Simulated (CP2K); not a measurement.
# CH5AlFN (SMILES FC[NH][AlH2]): a chain of runs

We compute a geometry optimisation (GFN0-xTB), then the harmonic vibrations of CH5AlFN. 

Program for the calculation: CP2K 2026.2.

## Step 1: The system as given

The species is CH5AlFN (9 atoms), meant as a singlet with charge 0. SMILES: `FC[NH][AlH2]`. All atoms were displaced at random from a relaxed shape. The run starts from this shape.

Bond lengths: F1–C2 1.390 Å, C2–N3 1.431 Å, N3–Al4 1.854 Å, C2–H5 1.054 Å, C2–H6 1.065 Å, N3–H7 1.038 Å, Al4–H8 1.567 Å, Al4–H9 1.492 Å. Some angles: F1–C2–N3 108.2°, C2–N3–Al4 133.0°, F1–C2–H5 110.4°, F1–C2–H6 104.6°, N3–C2–H5 110.5°, N3–C2–H6 108.0°, C2–N3–H7 111.3°, Al4–N3–H7 115.3°, N3–Al4–H8 117.4°, N3–Al4–H9 122.8°.

## Step 2: A geometry optimisation at GFN0-xTB (run 1)

Input file molecule.xyz:

```xyz
9

F      0.556754     1.827454     1.173222
C     -0.117810     1.307967     0.074310
N      0.450451     0.032780    -0.237819
Al    -0.155507    -1.706210    -0.026452
H     -0.034414     1.960491    -0.749684
H     -1.111906     1.149943     0.420674
H      1.438512     0.125019    -0.541688
H     -0.727335    -2.428874    -1.293573
H     -0.320799    -2.346608     1.310492
```

Input file job.inp:

```
&GLOBAL
  PROJECT_NAME job
  RUN_TYPE GEO_OPT
  PRINT_LEVEL LOW
&END GLOBAL

&FORCE_EVAL
  METHOD QS
  &DFT
    CHARGE 0
    MULTIPLICITY 1
    &QS
      METHOD XTB
      EPS_DEFAULT 1.0E-10
      &XTB
        GFN_TYPE 0
        CHECK_ATOMIC_CHARGES F
      &END XTB
    &END QS
    # no periodic images
    &POISSON
      PERIODIC NONE
      POISSON_SOLVER ANALYTIC
    &END POISSON
    # self-consistent field
    &SCF
      SCF_GUESS ATOMIC
      EPS_SCF 1.0E-07
      MAX_SCF 150
      ADDED_MOS 4
      &DIAGONALIZATION
        ALGORITHM STANDARD
      &END DIAGONALIZATION
      &MIXING
        METHOD DIRECT_P_MIXING
        ALPHA 0.4
      &END MIXING
      &SMEAR ON
        METHOD FERMI_DIRAC
        ELECTRONIC_TEMPERATURE [K] 300
      &END SMEAR
    &END SCF
    &PRINT
      &MOMENTS
        PERIODIC F
        REFERENCE COM
        MAX_MOMENT 1
      &END MOMENTS
      &MULLIKEN OFF
      &END MULLIKEN
      &HIRSHFELD OFF
      &END HIRSHFELD
    &END PRINT
  &END DFT
  &SUBSYS
    &CELL
      ABC [angstrom] 18.6 20.4 18.6
      PERIODIC NONE
    &END CELL
    &TOPOLOGY
      COORD_FILE_NAME molecule.xyz
      COORD_FILE_FORMAT XYZ
      &CENTER_COORDINATES
      &END CENTER_COORDINATES
    &END TOPOLOGY
  &END SUBSYS
&END FORCE_EVAL

&MOTION
  &GEO_OPT
    OPTIMIZER LBFGS
    MAX_ITER 100
    MAX_FORCE 1.0E-04
    RMS_FORCE 6.7E-05
  &END GEO_OPT
  # extra output
  &PRINT
    &TRAJECTORY
      &EACH
        GEO_OPT 1
      &END EACH
    &END TRAJECTORY
    &FORCES ON
      &EACH
        GEO_OPT 1
      &END EACH
    &END FORCES
    &RESTART OFF
    &END RESTART
    &RESTART_HISTORY OFF
    &END RESTART_HISTORY
  &END PRINT
&END MOTION
```

Run with:

```sh
OMP_NUM_THREADS=1 cp2k.psmp job.inp > job.out
```

Output:

```text
CP2K| version string:                                       CP2K version 2026.2
[...]
 GLOBAL| Method name                                                        CP2K
[...]
 GLOBAL| Run type                                                        GEO_OPT
[...]
                             - Atoms:                                          9
[...]
                             - Spherical basis functions:                     31
[...]
 Number of electrons:                                                         24
[...]
 ENERGY| Total FORCE_EVAL ( QS ) energy [hartree]            -13.097764582825713
[...]
 OPT| Step number                                                              1
[...]
 OPT| Total energy [hartree]                                      -13.1009029492
[...]
 OPT| Step number                                                             72
[...]
 OPT| Total energy [hartree]                                      -13.1182084832
[...]
 OPT| Step number                                                             73
[...]
 OPT| Total energy [hartree]                                      -13.1182086706
[...]
 ***                    GEOMETRY OPTIMIZATION COMPLETED                      ***
[...]
  Fermi energy:                                                -0.26365894830996
[...]
 TB_DIPOLE| Moment [Debye]         -1.91246993       0.52698278      -0.73317062
 TB_DIPOLE| Derivative [a.u.]       0.00000000       0.00000000       0.00000000
 ENERGY| Total FORCE_EVAL ( QS ) energy [hartree]            -13.118208670566320
[...]
```

It took 0.78 s on 1 thread of Arm Neoverse V2, shared host.

The path in brief:

```csv
step,energy from the first frame kept (eV),largest force (eV/Å)
1,0.0000,1.0061
4,-0.0440,0.2047
7,-0.0501,0.0994
10,-0.0542,0.3414
13,-0.0576,0.0826
16,-0.0684,0.2376
19,-0.1144,0.6683
22,-0.2325,0.4130
25,-0.2666,0.1881
28,-0.3099,0.4769
31,-0.3756,0.6726
34,-0.4254,0.6066
37,-0.4473,0.2080
40,-0.4583,0.0931
43,-0.4632,0.1116
46,-0.4654,0.1249
49,-0.4673,0.1268
52,-0.4685,0.0586
55,-0.4696,0.0362
58,-0.4700,0.0242
61,-0.4703,0.0382
64,-0.4707,0.0290
67,-0.4708,0.0117
70,-0.4709,0.0088
73,-0.4709,0.0046
74,-0.4709,0.0046
```

After the run. Bond lengths: F1–C2 1.351 Å, C2–N3 1.426 Å, N3–Al4 1.807 Å, C2–H5 1.077 Å, C2–H6 1.147 Å, N3–H7 1.006 Å, Al4–H8 1.514 Å, Al4–H9 1.515 Å. Some angles: F1–C2–N3 110.5°, C2–N3–Al4 86.1°, F1–C2–H5 108.6°, F1–C2–H6 105.5°, N3–C2–H5 115.8°, N3–C2–H6 106.3°, C2–N3–H7 114.4°, Al4–N3–H7 159.5°, N3–Al4–H8 121.3°, N3–Al4–H9 120.9°.

## Step 3: Vibrational wavenumbers at GFN0-xTB (run 2)

Input file molecule.xyz:

```xyz
9

F      9.395405    11.929719    10.504601
C      9.072712    11.369620     9.318728
N     10.087554    10.456372     8.905504
Al     8.906686     9.151620     9.314365
H      8.837120    12.155864     8.621183
H      8.136525    10.739378     9.521923
H     10.937399    10.894176     8.592836
H      8.007260     8.546328     8.256870
H      8.827558     8.586609    10.717336
```

Input file qs.inp:

```
&GLOBAL
  PROJECT qs
  RUN_TYPE VIBRATIONAL_ANALYSIS
  PRINT_LEVEL LOW
&END GLOBAL

&VIBRATIONAL_ANALYSIS
  DX 0.02
  INTENSITIES T
  NPROC_REP 1
  ! extra output
  &PRINT
    &PROGRAM_RUN_INFO ON
    &END PROGRAM_RUN_INFO
  &END PRINT
&END VIBRATIONAL_ANALYSIS

&FORCE_EVAL
  METHOD QS
  &DFT
    CHARGE 0
    MULTIPLICITY 1
    &QS
      METHOD XTB
      EPS_DEFAULT 1.0E-10
      &XTB
        GFN_TYPE 0
        CHECK_ATOMIC_CHARGES F
      &END XTB
    &END QS
    &POISSON
      PERIODIC NONE
      POISSON_SOLVER ANALYTIC
    &END POISSON
    ! self-consistent field
    &SCF
      SCF_GUESS ATOMIC
      EPS_SCF 1.0E-08
      MAX_SCF 150
      ADDED_MOS 4
      &DIAGONALIZATION
        ALGORITHM STANDARD
      &END DIAGONALIZATION
      &MIXING
        METHOD DIRECT_P_MIXING
        ALPHA 0.4
      &END MIXING
      &SMEAR ON
        METHOD FERMI_DIRAC
        ELECTRONIC_TEMPERATURE [K] 300
      &END SMEAR
    &END SCF
    &PRINT
      &MOMENTS
        PERIODIC F
        REFERENCE COM
        MAX_MOMENT 1
      &END MOMENTS
      &MULLIKEN OFF
      &END MULLIKEN
      &HIRSHFELD OFF
      &END HIRSHFELD
    &END PRINT
  &END DFT
  ! atoms, cell and kinds
  &SUBSYS
    ! vacuum box
    &CELL
      ABC [angstrom] 18.9 19.6 18.5
      PERIODIC NONE
    &END CELL
    &TOPOLOGY
      COORD_FILE_NAME molecule.xyz
      COORD_FILE_FORMAT XYZ
      &CENTER_COORDINATES
      &END CENTER_COORDINATES
    &END TOPOLOGY
  &END SUBSYS
&END FORCE_EVAL
```

Run with:

```sh
OMP_NUM_THREADS=1 cp2k.psmp -i qs.inp > qs.out 2>&1
```

Output:

```text
CP2K| version string:                                       CP2K version 2026.2
[...]
 GLOBAL| Method name                                                        CP2K
[...]
 GLOBAL| Run type                                           VIBRATIONAL_ANALYSIS
[...]
                             - Atoms:                                          9
[...]
                             - Spherical basis functions:                     31
[...]
  Dipole moment [Debye]
    X=    0.00051189 Y=    0.00660707 Z=   -0.03482850     Total=     0.03545334
 VIB|
[...]
 VIB|Frequency (cm^-1)  1.0047451434E+02    3.0836280885E+02    3.4657288911E+02
 VIB|IR int (KM/Mole)   2.9815322917E+00    6.3106214600E+01    1.5705925062E+02
[...]
 VIB|Frequency (cm^-1)  1.4648239732E+03    1.7807527481E+03    1.8383176820E+03
 VIB|IR int (KM/Mole)   8.5496735706E+01    5.9703649451E+02    2.5685670448E+02
[...]
 VIB|Frequency (cm^-1)  2.3671889422E+03    3.1716500565E+03    3.4715907395E+03
 VIB|IR int (KM/Mole)   1.2808996777E+03    1.5760454254E+02    2.8209829702E+01
[...]
```

Wall time 0.6 s (1 thread of Arm Neoverse V2, shared host).

## Step 4: Results

```
                                                  quantity         value
                  run 1, GFN0-xTB: total energy at the end  -13.11821 Eh
run 1, GFN0-xTB: dipole moment (from atomic charges alone)        2.11 D
                        run 1, GFN0-xTB: dispersion energy  -5.25 kJ/mol
               run 2, GFN0-xTB: lowest harmonic wavenumber      100 cm⁻¹
              run 2, GFN0-xTB: highest harmonic wavenumber     3472 cm⁻¹
                        run 2, GFN0-xTB: zero-point energy  147.3 kJ/mol
```

**Reading.** The optimisation (run 1, GFN0-xTB) took 73 steps and changed the energy by -0.556 eV. All 21 modes are real, so the shape is a minimum at this level.
